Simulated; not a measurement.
A first try at a single point from an input written key by key of C2H8BNSi, SMILES CN1BC1[SiH3], using the program, Python API.

Run as a notebook:

```python
import dft as az
```

```python
deck = {
    "crystal": {
        "periodic": [False, False, False],
        "atoms": [
            {"symbol": "C", "position_ang": [-1.5302, 0.335, 1.211]},
            {"symbol": "N", "position_ang": [-0.1749, 0.1614, 0.829]},
            {"symbol": "B", "position_ang": [0.3048, 1.3643, -0.0781]},
            {"symbol": "C", "position_ang": [0.0548, -0.0612, -0.5751]},
            {"symbol": "Si", "position_ang": [1.4836, -1.1276, -0.9563]},
            {"symbol": "H", "position_ang": [-2.0706, -0.5895, 1.3406]},
            {"symbol": "H", "position_ang": [-1.5918, 0.9239, 2.1713]},
            {"symbol": "H", "position_ang": [-2.1338, 0.9776, 0.4458]},
            {"symbol": "H", "position_ang": [1.0453, 2.3209, -0.1379]},
            {"symbol": "H", "position_ang": [-0.9517, -0.1756, -1.1431]},
            {"symbol": "H", "position_ang": [1.1078, -2.5404, -0.8096]},
            {"symbol": "H", "position_ang": [1.969, -0.8299, -2.2865]},
            {"symbol": "H", "position_ang": [2.5081, -0.7937, 0.0037]},
        ],
    },
    "basis": {"gaussian": {"orbitals": "cc-pVDZ"}},
    "hamiltonian": {"xc": "pbe"},
    "output": {"forces": "yes please"},
}
session = az.Session.from_dict(deck)
r = session.plan(threads=1).execute().report
```

    Traceback (most recent call last):
      File "<cell 2>", line 24, in <module>
        session = az.Session.from_dict(deck)
    dft.RefusalError: output.forces: invalid boolean (true or false expected); given the str 'yes please'

Why does it end like this?

The fault: word for flag. The change:

```diff
--- before
+++ after
@@
     "hamiltonian": {"xc": "pbe"},
-    "output": {"forces": "yes please"},
 }
```

Run as a notebook:

(earlier cells as before)

```python
deck = {
    "crystal": {
        "periodic": [False, False, False],
        "atoms": [
            {"symbol": "C", "position_ang": [-1.5302, 0.335, 1.211]},
            {"symbol": "N", "position_ang": [-0.1749, 0.1614, 0.829]},
            {"symbol": "B", "position_ang": [0.3048, 1.3643, -0.0781]},
            {"symbol": "C", "position_ang": [0.0548, -0.0612, -0.5751]},
            {"symbol": "Si", "position_ang": [1.4836, -1.1276, -0.9563]},
            {"symbol": "H", "position_ang": [-2.0706, -0.5895, 1.3406]},
            {"symbol": "H", "position_ang": [-1.5918, 0.9239, 2.1713]},
            {"symbol": "H", "position_ang": [-2.1338, 0.9776, 0.4458]},
            {"symbol": "H", "position_ang": [1.0453, 2.3209, -0.1379]},
            {"symbol": "H", "position_ang": [-0.9517, -0.1756, -1.1431]},
            {"symbol": "H", "position_ang": [1.1078, -2.5404, -0.8096]},
            {"symbol": "H", "position_ang": [1.969, -0.8299, -2.2865]},
            {"symbol": "H", "position_ang": [2.5081, -0.7937, 0.0037]},
        ],
    },
    "basis": {"gaussian": {"orbitals": "cc-pVDZ"}},
    "hamiltonian": {"xc": "pbe"},
}
session = az.Session.from_dict(deck)
r = session.plan(threads=1).execute().report
```

```python
for key in ("converged", "free_energy_ev", "reference_energy_ev", "n_frozen", "n_occupied", "n_virtual"):
    print(f"{key:22s} {r[key]}")
symbols = ["C", "N", "B", "C", "Si", "H", "H", "H", "H", "H", "H", "H", "H"]
field = r["mean_field"]
print("<S^2> =", round(abs(field["state"]["spin_squared"]), 4), " all-electron relativity setting:", field["relativity"])
print("passes:", field["passes"])
if "symmetry" in field:
    print("occupied orbitals by irrep:", field["symmetry"]["occupied"])
```

    converged              True
    free_energy_ev         -12235.497331143875
    reference_energy_ev    -12235.497331143875
    n_frozen               0
    n_occupied             [23, 23]
    n_virtual              [91, 91]
    <S^2> = 0.0  all-electron relativity setting: none
    passes: {'evaluations': 18, 'products': 12}
    occupied orbitals by irrep: [{'A': 23}, {'A': 23}]

Total energies depend on the basis set; only differences at equal settings carry meaning. The geometry is a force-field or estimated start, not a minimum of this method, and the basis set is short of its limit. The whole script took 3.8 s on 1 thread of Arm Neoverse V1, with other jobs on the host, peak memory 0.2 GiB.
